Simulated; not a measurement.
# Sn3F2: a trial structure relaxed, part 3 of 3

Where does Sn3F2 go from the start given, anti-A-type sesquioxide type (P-3m1, No. 164)?

DFT PBE, scalar-relativistic, plane waves, PAW. The steps go on from the part before.

## Step 4: The relaxation

input.yaml reads:

```yaml
crystal:
  lattice:
    - [4.7895613358, 0.0, 0.0]
    - [-2.3947806679, 4.1478817898, 0.0]
    - [0.0, 0.0, 5.8403922612]
  atoms:
    - { symbol: Sn, position: [0.0, 0.0, 0.0] }
    - { symbol: Sn, position: [0.3333333333, 0.6666666667, 0.7761024835] }
    - { symbol: Sn, position: [0.6666666667, 0.3333333333, 0.2238975165] }
    - { symbol: F, position: [0.3333333333, 0.6666666667, 0.4214206633] }
    - { symbol: F, position: [0.6666666667, 0.3333333333, 0.5785793367] }
basis:
  ecutwfc: 420
kpoints:
  mp_grid: { grid: [12, 12, 6] }
hamiltonian:
  xc: pbe
scf:
  occupations: { method: gaussian, width: 0.1 }
output:
  forces: true
  stress: true
  eigenvalues: true
relax:
  adjacent_minimum: "off"
  f_tol: 0.01
  max_steps: 80
  cell: { stress_tol: 0.05 }
```

Run with:

```
$ dft run input.yaml --threads 1 --pin off --max-ram 2560MiB --backend cpu --events-out ev --progress --plain --runs-dir out
```

Output:

```text
Warning: RAYON_NUM_THREADS=1 ignored (pool sized by the plan → 1); use --threads N
Engine: dft, x86_64-unknown-linux-gnu
Pseudopotentials: kind: paw
Pseudopotential: Sn, paw, valence charge 14, recommended cutoff 420 eV (normal), Sn.paw
Pseudopotential: F, paw, valence charge 7, recommended cutoff 420 eV (normal), F.paw
Functional definition: PBE
  parameter kappa = 0.804
  parameter beta = 0.06672455060314922
  exchange = pbe_x(kappa = kappa, mu = beta*pi^2/3)
  correlation = pbe_c(beta = beta)
Crystal: 5 atoms, lattice volume = 116.028 Å³
Basis set: ecut = 420 eV, 2251 PW (Γ), exchange–correlation on 72×72×80 points (8 copies of the dense FFT grid, shifted against one another)
Bands: 34, of which v1, the nominal top of the filled ones, is band 28 counted from 1 (27 counted from 0)
Symmetry: 12 space group operations
Space group: P-3m1 (ITA 164), of the structure as read, at distance tolerance 4.9e-5 Å
k-points: 100 of 864
Non-local potential: Sn, projectors of the file, l = 0: 2, l = 1: 2, l = 2: 2, l = 3: 2
Non-local potential: F, projectors of the file, l = 0: 2, l = 1: 2, l = 2: 1
PAW form: soft (Blöchl's): semilocal exchange-correlation on the pseudo side does not see the compensation charge
PAW one-centre angular grid: Sn, 590 points (default); XC on 64 Gauss nodes
PAW one-centre angular grid: F, 110 points (default); XC on 64 Gauss nodes
Initial density: superposition of atomic densities (neutral atoms: chi_scale 0, normalization atom), corrected by the library's trained network
Initial wavefunctions: pseudopotential atomic-orbital guess
Functional: x = pbe(κ = 0.804, μ = 0.2195149727645171), c = pbe(β = 0.06672455060314922)
SCF iter   1: F=—  HF=-19689.471512 eV  |F-HF|=—  |Δ(HF+E_count)|=         —  Δρ=2.40e-3  dr2=7.86e-3  ethr=1.77e-3  ⟨swp⟩=7.0  Hψ=14892  notcnv=0
preconditioner: auto → Resta (q_TF=auto, 2.416 Å⁻¹)  ε∞=3.0  [insulator: Δε(μ)=0.137 eV  Ē_g=18.332 eV  σ=0.100 eV  W_gap=0.64  n_scr=22 (ndim 8)  ℏωp=25.8 eV  f_vac=0.067  D(μ)=0.67/eV (n_scr^D=0)  ε∞_Penn≈3.0]
SCF iter   2: F=—  HF=-19689.471748 eV  |F-HF|=—  |Δ(HF+E_count)|=   2.36e-4  Δρ=1.35e-3  dr2=1.24e-3  ethr=1.40e-5  ⟨swp⟩=2.0  Hψ=6995  notcnv=0
SCF iter   3: F=—  HF=-19689.471971 eV  |F-HF|=—  |Δ(HF+E_count)|=   2.23e-4  Δρ=5.75e-4  dr2=3.71e-4  ethr=2.21e-6  ⟨swp⟩=2.0  Hψ=6041  notcnv=0  defer=1
SCF iter   4: F=—  HF=-19689.472108 eV  |F-HF|=—  |Δ(HF+E_count)|=   1.37e-4  Δρ=1.21e-4  dr2=1.34e-5  ethr=6.63e-7  ⟨swp⟩=2.0  Hψ=4361  notcnv=0
SCF iter   5: F=—  HF=-19689.472114 eV  |F-HF|=—  |Δ(HF+E_count)|=   6.59e-6  Δρ=3.26e-5  dr2=1.12e-6  ethr=2.39e-8  ⟨swp⟩=2.0  Hψ=6061  notcnv=0
SCF iter   6: F=—  HF=-19689.472115 eV  |F-HF|=—  |Δ(HF+E_count)|=   9.55e-7  Δρ=7.99e-6  dr2=1.07e-7  ethr=2.00e-9  ⟨swp⟩=2.0  Hψ=5867  notcnv=0
SCF iter   7: F=-19689.472116 eV  HF=-19689.472116 eV  |F-HF|=1.07e-8  |Δ(HF+E_count)|=   9.14e-8  Δρ=1.92e-6  dr2=6.58e-9  ethr=1.79e-10  ⟨swp⟩=9.8  Hψ=14600  notcnv=0
SCF 1 converged in 7 iterations: F = -19689.472116 eV  dr2 = 6.58e-9
relax step   1: F+E_penalty+E_count = -19689.47211552 eV  Δ(F+E_penalty+E_count) = +0.000e0 eV  max|allowed force component| = 2.724e-2 eV/Å  Δτ_max = 0.0000 Å  P = +0.264 GPa  Ω = 116.028 Å³  (7 SCF iters, dr2 threshold 1.00e-7 eV, accepted)
Crystal: 5 atoms, lattice volume = 116.929 Å³
Basis set: ecut = 420 eV, 2263 PW (Γ), exchange–correlation on 72×72×80 points (8 copies of the dense FFT grid, shifted against one another)
Initial density: handed on by an earlier stage of this run
Initial wavefunctions: those handed on with the density
iter 1 solved again at ethr=2.87e-5 eV; its pass at ethr=3.10e-3 eV (dr2=1.60e-2 eV) is discarded
SCF iter   1: F=—  HF=-19689.473289 eV  |F-HF|=—  |Δ(HF+E_count)|=         —  Δρ=3.62e-3  dr2=1.63e-2  ethr=2.87e-5  ⟨swp⟩=1.4  Hψ=16456  notcnv=0
preconditioner: auto → Resta (q_TF=auto, 2.413 Å⁻¹)  ε∞=3.0  [insulator: Δε(μ)=0.121 eV  Ē_g=18.313 eV  σ=0.100 eV  W_gap=0.60  n_scr=22 (ndim 8)  ℏωp=25.7 eV  f_vac=0.066  D(μ)=0.70/eV (n_scr^D=0)  ε∞_Penn≈3.0]
SCF iter   2: F=—  HF=-19689.469000 eV  |F-HF|=—  |Δ(HF+E_count)|=   4.29e-3  Δρ=1.58e-3  dr2=1.27e-3  ethr=2.87e-5  ⟨swp⟩=2.2  Hψ=5842  notcnv=0
SCF iter   3: F=—  HF=-19689.468742 eV  |F-HF|=—  |Δ(HF+E_count)|=   2.58e-4  Δρ=6.22e-4  dr2=2.03e-4  ethr=2.26e-6  ⟨swp⟩=2.1  Hψ=6133  notcnv=0
SCF iter   4: F=—  HF=-19689.468752 eV  |F-HF|=—  |Δ(HF+E_count)|=   9.71e-6  Δρ=2.52e-4  dr2=1.70e-5  ethr=3.62e-7  ⟨swp⟩=2.0  Hψ=6164  notcnv=0
SCF iter   5: F=—  HF=-19689.468757 eV  |F-HF|=—  |Δ(HF+E_count)|=   5.05e-6  Δρ=5.20e-5  dr2=1.25e-6  ethr=3.04e-8  ⟨swp⟩=2.1  Hψ=4442  notcnv=0
SCF iter   6: F=-19689.468757 eV  HF=-19689.468757 eV  |F-HF|=5.14e-8  |Δ(HF+E_count)|=   6.89e-7  Δρ=6.08e-6  dr2=5.77e-8  ethr=5.70e-10  ⟨swp⟩=7.2  Hψ=15054  notcnv=0
SCF 2 converged in 6 iterations: F = -19689.468757 eV  dr2 = 5.77e-8
relax step   2: F+E_penalty+E_count = -19689.46875746 eV  Δ(F+E_penalty+E_count) = +3.358e-3 eV  max|allowed force component| = 1.473e-1 eV/Å  Δτ_max = 0.0244 Å  P = -0.122 GPa  Ω = 116.929 Å³  energy of the carried Pulay correction = -1.334e-3 eV  (6 SCF iters, dr2 threshold 3.19e-7 eV, rejected (line search))
Crystal: 5 atoms, lattice volume = 116.622 Å³
iter 1 solved again at ethr=1.44e-5 eV; its pass at ethr=3.10e-3 eV (dr2=8.05e-3 eV) is discarded
SCF iter   1: F=—  HF=-19689.474442 eV  |F-HF|=—  |Δ(HF+E_count)|=         —  Δρ=3.10e-3  dr2=8.52e-3  ethr=1.44e-5  ⟨swp⟩=2.0  Hψ=14734  notcnv=0
preconditioner: auto → Resta (q_TF=auto, 2.414 Å⁻¹)  ε∞=3.0  [insulator: Δε(μ)=0.124 eV  Ē_g=18.299 eV  σ=0.100 eV  W_gap=0.59  n_scr=22 (ndim 8)  ℏωp=25.7 eV  f_vac=0.067  D(μ)=0.70/eV (n_scr^D=0)  ε∞_Penn≈3.0]
SCF iter   2: F=—  HF=-19689.472096 eV  |F-HF|=—  |Δ(HF+E_count)|=   2.35e-3  Δρ=1.37e-3  dr2=8.39e-4  ethr=1.44e-5  ⟨swp⟩=2.4  Hψ=5698  notcnv=0
SCF iter   3: F=—  HF=-19689.471914 eV  |F-HF|=—  |Δ(HF+E_count)|=   1.83e-4  Δρ=4.06e-4  dr2=5.70e-5  ethr=1.50e-6  ⟨swp⟩=2.5  Hψ=5689  notcnv=0
SCF iter   4: F=—  HF=-19689.471929 eV  |F-HF|=—  |Δ(HF+E_count)|=   1.52e-5  Δρ=1.81e-4  dr2=2.11e-5  ethr=1.02e-7  ⟨swp⟩=2.0  Hψ=6186  notcnv=0
SCF iter   5: F=—  HF=-19689.471927 eV  |F-HF|=—  |Δ(HF+E_count)|=   1.35e-6  Δρ=3.55e-5  dr2=9.23e-7  ethr=3.76e-8  ⟨swp⟩=2.0  Hψ=6154  notcnv=0
SCF iter   6: F=—  HF=-19689.471927 eV  |F-HF|=—  |Δ(HF+E_count)|=   4.85e-7  Δρ=6.66e-6  dr2=5.01e-8  ethr=1.65e-9  ⟨swp⟩=2.0  Hψ=4500  notcnv=0
SCF iter   7: F=—  HF=-19689.471927 eV  |F-HF|=—  |Δ(HF+E_count)|=   4.37e-8  Δρ=1.86e-6  dr2=4.31e-9  ethr=8.94e-11  ⟨swp⟩=2.0  Hψ=5010  notcnv=0
SCF iter   8: F=—  HF=-19689.471927 eV  |F-HF|=—  |Δ(HF+E_count)|=   2.60e-9  Δρ=4.68e-7  dr2=3.04e-10  ethr=7.69e-12  ⟨swp⟩=2.1  Hψ=5284  notcnv=0
SCF iter   9: F=-19689.471927 eV  HF=-19689.471927 eV  |F-HF|=5.46e-11  |Δ(HF+E_count)|=  5.82e-10  Δρ=1.03e-7  dr2=2.69e-11  ethr=1.00e-12  ⟨swp⟩=5.3  Hψ=13044  notcnv=0
SCF 3 converged in 9 iterations: F = -19689.471927 eV  dr2 = 2.69e-11
relax step   3: F+E_penalty+E_count = -19689.47192696 eV  Δ(F+E_penalty+E_count) = +1.886e-4 eV  max|allowed force component| = 1.292e-2 eV/Å  Δτ_max = 0.0057 Å  P = +0.033 GPa  Ω = 116.622 Å³  energy of the carried Pulay correction = -8.805e-4 eV  (9 SCF iters, accepted)
Crystal: 5 atoms, lattice volume = 116.687 Å³
iter 1 solved again at ethr=3.13e-8 eV; its pass at ethr=3.10e-3 eV (dr2=1.75e-5 eV) is discarded
SCF iter   1: F=—  HF=-19689.471845 eV  |F-HF|=—  |Δ(HF+E_count)|=         —  Δρ=1.19e-4  dr2=1.71e-5  ethr=3.13e-8  ⟨swp⟩=2.0  Hψ=16458  notcnv=0
preconditioner: auto → Resta (q_TF=auto, 2.414 Å⁻¹)  ε∞=3.0  [insulator: Δε(μ)=0.136 eV  Ē_g=18.305 eV  σ=0.100 eV  W_gap=0.64  n_scr=22 (ndim 8)  ℏωp=25.7 eV  f_vac=0.067  D(μ)=0.69/eV (n_scr^D=0)  ε∞_Penn≈3.0]
SCF iter   2: F=—  HF=-19689.471854 eV  |F-HF|=—  |Δ(HF+E_count)|=   8.96e-6  Δρ=7.01e-5  dr2=2.90e-6  ethr=3.05e-8  ⟨swp⟩=2.0  Hψ=6197  notcnv=0
SCF iter   3: F=—  HF=-19689.471853 eV  |F-HF|=—  |Δ(HF+E_count)|=   7.16e-7  Δρ=2.73e-5  dr2=8.27e-7  ethr=5.17e-9  ⟨swp⟩=2.0  Hψ=5996  notcnv=0
SCF iter   4: F=—  HF=-19689.471853 eV  |F-HF|=—  |Δ(HF+E_count)|=   2.06e-7  Δρ=5.83e-6  dr2=3.55e-8  ethr=1.48e-9  ⟨swp⟩=2.0  Hψ=4368  notcnv=0
SCF iter   5: F=-19689.471853 eV  HF=-19689.471853 eV  |F-HF|=9.93e-10  |Δ(HF+E_count)|=   9.88e-9  Δρ=1.24e-6  dr2=1.58e-9  ethr=4.89e-11  ⟨swp⟩=5.1  Hψ=11096  notcnv=0
SCF 4 converged in 5 iterations: F = -19689.471853 eV  dr2 = 1.58e-9
relax step   4: F+E_penalty+E_count = -19689.47185285 eV  Δ(F+E_penalty+E_count) = +7.411e-5 eV  max|allowed force component| = 6.574e-3 eV/Å  Δτ_max = 0.0006 Å  P = +0.002 GPa  Ω = 116.687 Å³  energy of the carried Pulay correction = -9.764e-4 eV  (5 SCF iters, dr2 threshold 2.74e-8 eV, accepted)
Initial wavefunctions: pseudopotential atomic-orbital guess (no wavefunctions were taken with the density)
iter 1 solved again at ethr=6.20e-8 eV; its pass at ethr=3.10e-3 eV (dr2=3.47e-5 eV) is discarded
SCF iter   1: F=—  HF=-19689.472806 eV  |F-HF|=—  |Δ(HF+E_count)|=         —  Δρ=4.18e-5  dr2=2.42e-7  ethr=6.20e-8  ⟨swp⟩=4.0  Hψ=25473  notcnv=0
preconditioner: auto → Resta (q_TF=auto, 2.414 Å⁻¹)  ε∞=3.0  [insulator: Δε(μ)=0.136 eV  Ē_g=18.305 eV  σ=0.100 eV  W_gap=0.63  n_scr=22 (ndim 8)  ℏωp=25.7 eV  f_vac=0.067  D(μ)=0.69/eV (n_scr^D=0)  ε∞_Penn≈3.0]
SCF iter   2: F=—  HF=-19689.472828 eV  |F-HF|=—  |Δ(HF+E_count)|=   2.24e-5  Δρ=1.84e-5  dr2=6.93e-8  ethr=4.32e-10  ⟨swp⟩=3.0  Hψ=6601  notcnv=0
SCF iter   3: F=—  HF=-19689.472831 eV  |F-HF|=—  |Δ(HF+E_count)|=   2.81e-6  Δρ=8.24e-6  dr2=9.04e-9  ethr=1.24e-10  ⟨swp⟩=2.0  Hψ=4089  notcnv=0
SCF iter   4: F=—  HF=-19689.472832 eV  |F-HF|=—  |Δ(HF+E_count)|=   5.80e-7  Δρ=1.31e-6  dr2=1.33e-9  ethr=1.61e-11  ⟨swp⟩=2.0  Hψ=6198  notcnv=0
SCF iter   5: F=—  HF=-19689.472832 eV  |F-HF|=—  |Δ(HF+E_count)|=  8.37e-11  Δρ=2.88e-7  dr2=5.57e-11  ethr=2.38e-12  ⟨swp⟩=2.0  Hψ=4698  notcnv=0
SCF iter   6: F=-19689.472832 eV  HF=-19689.472832 eV  |F-HF|=0.00e0  |Δ(HF+E_count)|=  3.64e-11  Δρ=6.08e-8  dr2=5.46e-12  ethr=1.00e-12  ⟨swp⟩=5.3  Hψ=11502  notcnv=0
SCF 5 converged in 6 iterations: F = -19689.472832 eV  dr2 = 5.46e-12
relax step   5: F+E_penalty+E_count = -19689.47283151 eV  Δ(F+E_penalty+E_count) = -9.787e-4 eV  max|allowed force component| = 6.848e-3 eV/Å  Δτ_max = 0.0000 Å  P = +0.017 GPa  Ω = 116.687 Å³  stress off target by 4.55e-2 GPa  SCF on the basis re-selected at this cell (its energy is not comparable with the rows above)  (6 SCF iters)
basis re-selected at this cell: Δ(F+E_penalty+E_count) = -9.787e-4 eV, ΔP = +0.016 GPa vs the last step (what re-selecting the basis moved, of the pressure what is left beyond the Pulay correction that the steps carried, after the strain that the cell walked since its last selection, with what the two solves' SCF thresholds leave and, on support functions, any second-order correction that the steps lacked; it is no measure of the basis error at this ecutwfc). This SCF's stress stands 4.55e-2 GPa from its target on what of the cell is left free (relax.cell.stress_tol is 5.00e-2 GPa) and its largest allowed force component is 6.85e-3 eV/Å (relax.f_tol is 1.00e-2 eV/Å): within both
SCF converged after 6 iterations
Free energy (F): -19689.472832 eV
Harris-Foulkes:  -19689.472832 eV  (|F-HF|=0.00e0)
Internal energy: -19689.469397 eV  (E = F + TS)
E sigma→0 (E₀):  -19689.471114 eV
Entropy (-TS):   -0.003434 eV (-0.687 meV/atom)
Fermi energy:    7.443281 eV
--- Per-component energies (eV) ---
  E_band       = -425.295724
  E_kinetic    = 968.544737
  E_local      = -4247.482357  (includes V_loc(G=0)·N_el)
  E_nonlocal   = 49.440288
  E_hartree    = 2244.649193
  E_xc         = -1305.686656
  E_vxc        = -490.179034  (∫ρ·V_xc dr)
  E_paw        = -12808.071203  (= ΣΔE_a)
  E_vpaw       = -1194.921830  (= ΣTr[D̂ρ^β])
  E_aug_tail   = 0.004105  (compensation charges beyond the density's cutoff)
  E_ewald      = -4590.867504
  E_smearing   = -0.003434  (= −TS)
  E_closure    = 0.000000  (closes the sum)
  Σ components = -19689.472832   (vs F -19689.472832, Δ=0.00e0)
--- Forces (eV/Å), atoms counted from 1 ---
  atom   1  Sn    -0.00000000    -0.00000000     0.00000000
  atom   2  Sn    -0.00000000    -0.00000000     0.00587648
  atom   3  Sn    -0.00000000     0.00000000    -0.00587648
  atom   4  F     -0.00000000    -0.00000000    -0.00684754
  atom   5  F     -0.00000000     0.00000000     0.00684754
  max |Σ_I F_I| component: 2.78e-17 eV/Å
--- Stress (GPa, compression-positive) ---
        0.003023      -0.000000       0.000000
        0.000000       0.003023      -0.000000
        0.000000      -0.000000       0.045494
  P = ⅓ Tr σ = 0.0172 GPa (0.172 kbar)
--- Band table (eV; the first three rows and the last of 100) ---
  k-point 0: bands = ["-16.3762", "-16.1508", "-14.2530", "-14.2530", "-14.2190", "-14.2190", "-14.2064", "-14.2064", "-14.1825", "-14.1825", "-13.9808", "-13.8642", "-13.6570", "-13.6570", "-13.6462", "-13.6258", "-13.6258", "-2.0876", "-0.3304", "1.4611", "2.2188", "2.2188", "3.1545", "3.1545", "4.0153", "5.5791", "6.8996", "6.8996", "8.4989", "8.4989", "8.9345", "9.3923", "11.8109", "11.8109"]
  k-point 1: bands = ["-16.3745", "-16.1488", "-14.2510", "-14.2510", "-14.2198", "-14.2198", "-14.2078", "-14.2078", "-14.1826", "-14.1826", "-13.9851", "-13.8654", "-13.6568", "-13.6568", "-13.6460", "-13.6257", "-13.6257", "-2.2106", "-0.0765", "1.4595", "2.2273", "2.2273", "3.1590", "3.1590", "3.7214", "5.7604", "6.9090", "6.9090", "8.3857", "8.3857", "8.8387", "9.7262", "11.9320", "11.9320"]
  k-point 2: bands = ["-16.3711", "-16.1450", "-14.2462", "-14.2462", "-14.2214", "-14.2214", "-14.2116", "-14.2116", "-14.1827", "-14.1827", "-13.9937", "-13.8680", "-13.6565", "-13.6565", "-13.6455", "-13.6255", "-13.6255", "-2.4021", "0.4248", "1.4906", "2.2449", "2.2449", "3.1286", "3.1679", "3.1679", "6.0494", "6.9343", "6.9343", "8.1692", "8.1692", "8.9180", "10.1655", "11.9339", "12.1579"]
  k-point 99: bands = ["-16.2556", "-16.2556", "-14.2272", "-14.2272", "-14.2245", "-14.2040", "-14.2008", "-14.1988", "-14.1988", "-14.1861", "-13.9443", "-13.9443", "-13.6630", "-13.6630", "-13.6368", "-13.6368", "-13.6338", "-0.3451", "-0.3451", "0.3116", "1.7719", "2.6986", "2.6986", "2.9825", "2.9825", "3.4164", "6.5071", "6.5071", "6.5775", "10.4977", "11.4479", "11.4479", "12.9211", "12.9211"]
--- Relaxed structure (4 steps of the walk, 3 accepted, 1 SCFs on fresh bases) ---
  F+E_penalty+E_count = -19689.47283151 eV   max|allowed force component| = 6.848e-3 eV/Å   (the final SCF, on the basis selected at the relaxed cell)
  cell:  # Å, volume = 116.6869 Å³
    - [4.794431907708971, -5.04332452529951e-34, -1.008664905059902e-33]
    - [-2.3972159538544857, 4.152099828790658, 2.688156031749186e-33]
    - [0.0, 7.379797387639901e-33, 5.861615535919718]
  atoms:
    - { symbol: Sn, position: [3.198549368157376e-35, -7.73860829048693e-36, -2.0590230357872116e-84] }
    - { symbol: Sn, position: [0.3333333333333333, 0.6666666666666666, 0.7751192232486893] }
    - { symbol: Sn, position: [0.6666666666666666, 0.3333333333333333, 0.22488077675131057] }
    - { symbol: F, position: [0.3333333333333333, 0.6666666666666666, 0.4214178960500557] }
    - { symbol: F, position: [0.6666666666666666, 0.3333333333333333, 0.5785821039499442] }
```

Run time: 74 s. Hardware: 1 thread of AMD EPYC 7B13 (Zen 3), shared host; peak memory 0.62 GiB.

Relaxation path:

| step | E - E(step 1) (eV/cell) | largest force component (eV/Å) | pressure (GPa) | volume (Å³) |
| --- | --- | --- | --- | --- |
| 1 | 0.0000 | 0.0272 | 0.26 | 116.03 |
| 2 | 0.0034 | 0.1473 | -0.12 | 116.93 |
| 3 | 0.0002 | 0.0129 | 0.03 | 116.62 |
| 4 | 0.0003 | 0.0066 | 0.00 | 116.69 |
| 5 | -0.0007 | 0.0068 | 0.02 | 116.69 |

Step 1 is the start. Step 5 repeats the geometry before it on a plane-wave basis chosen anew for that cell, so its energy need not be comparable with the rows above. Step 2 was tried and not accepted.

|  | before | after | change |
| --- | --- | --- | --- |
| a (Å) | 4.790 | 4.794 | +0.1 % |
| b (Å) | 4.790 | 4.794 | +0.1 % |
| c (Å) | 5.840 | 5.862 | +0.4 % |
| volume (Å³/atom) | 23.21 | 23.34 | +0.6 % |
| shortest distance (Å) | 2.071 | 2.073 | +0.1 % |
| space group (0.01 Å) | P-3m1 | P-3m1 | same |

The run keeps the 12 symmetry operations of the start, so it could not have lowered the symmetry.

## Step 5: Changing settings: ecutwfc 22.0 Ry, occupations.method tetrahedron, chi_scale 0.3, width left out

input.yaml reads:

```yaml
crystal:
  lattice:
    - [4.7944319077, 0.0, 0.0]
    - [-2.3972159539, 4.1520998288, 0.0]
    - [0.0, 0.0, 5.8616155359]
  atoms:
    - { symbol: Sn, position: [0.0, 0.0, 0.0] }
    - { symbol: Sn, position: [0.3333333333, 0.6666666667, 0.7751192232] }
    - { symbol: Sn, position: [0.6666666667, 0.3333333333, 0.2248807768] }
    - { symbol: F, position: [0.3333333333, 0.6666666667, 0.4214178961] }
    - { symbol: F, position: [0.6666666667, 0.3333333333, 0.5785821039] }
basis:
  ecutwfc: "22.0 Ry"
kpoints:
  mp_grid: { grid: [12, 12, 6] }
hamiltonian:
  xc: pbe
scf:
  occupations: { method: tetrahedron }
  initial_density: { chi_scale: 0.3 }
output:
  forces: true
  eigenvalues: true
  stress: true
```

Run with:

```
$ dft run input.yaml --threads 1 --pin off --max-ram 2560MiB --backend cpu --events-out ev --progress --plain --runs-dir out
```

Output (excerpt; [...] marks lines left out):

```text
Warning: output.forces, output.stress, relax.cell or npt_langevin: where a Kohn–Sham band that disperses or a degenerate level is filled in part under the method tetrahedron, the forces or the stress that this run publishes need not agree with its energy (scf.occupations.method in the [...]
Warning: basis.ecutwfc = 299.325248705868 eV is below the records' recommended 420 eV, and the density's cutoff is lower with it unless basis.ecutrho_ratio is high enough to keep the records' density cutoff: compare with a run at a higher cutoff
Warning: RAYON_NUM_THREADS=1 ignored (pool sized by the plan → 1); use --threads N
[...]
Pseudopotentials: kind: paw
[...]
Free energy (F): -19688.024514 eV
[...]
E sigma→0 (E₀):  -19688.024514 eV
Entropy (-TS):   -0.000025 eV (-0.005 meV/atom)
Fermi energy:    7.374100 eV
[...]
--- Forces (eV/Å), atoms counted from 1 ---
  atom   1  Sn     0.00000000     0.00000000     0.00000000
  atom   2  Sn     0.00000000     0.00000000     0.01246656
  atom   3  Sn    -0.00000000    -0.00000000    -0.01246656
  atom   4  F      0.00000000     0.00000000    -0.01757773
  atom   5  F     -0.00000000    -0.00000000     0.01757773
[...]
--- Stress (GPa, compression-positive) ---
        0.014107      -0.000000      -0.000000
       -0.000000       0.014107       0.000000
        0.000000       0.000000      -0.461382
  P = ⅓ Tr σ = -0.1444 GPa (-1.444 kbar)
--- Band table (eV; the first three rows and the last of 100) ---
[...]
```

Wall time 19 s (1 thread of AMD EPYC 7B13 (Zen 3), shared host); peak memory 0.47 GiB.

| run | ending | energy change | pressure (GPa) | gap (eV) | force (eV/Å) | cycles | time |
| --- | --- | --- | --- | --- | --- | --- | --- |
| step 4 | converged | 0 | 0.0 | 0.00 | 0.01 | - | 74 s |
| variant | converged | +289.3 meV/atom (σ→0) | -0.1 | 0.00 | 0.02 | 14 | 19 s |

Changing the cutoff, smearing and start moves the energy by +289.3 meV/atom (σ→0 values). More than one kind of setting changed, and this run alone doesn't tell their shares apart. The log warns that the cutoff is under what these potentials recommend, so the shift holds truncation error. The variant is not converged in its settings.

## Step 6: Results

What follows sums up all 3 parts. Changes of volume or cell count from the first structure of part 1.

Formation energies count from the elements, computed with the same settings in runs not shown here.

```
                          quantity                                                                       value
                              cell  a = 4.794 Å, b = 4.794 Å, c = 5.862 Å, α = 90.00°, β = 90.00°, γ = 120.00°
                       space group                                                             P-3m1 (No. 164)
                            volume                                                               23.34 Å³/atom
                   gap on the mesh                                                                none (metal)
formation energy from the elements                                                              -1.129 eV/atom
```

The space group stayed P-3m1, and from the first guess the volume went from 19.24 to 23.34 Å³/atom. With -1.13 eV/atom it lies under the elements, which doesn't yet make it stable against other compounds of them.
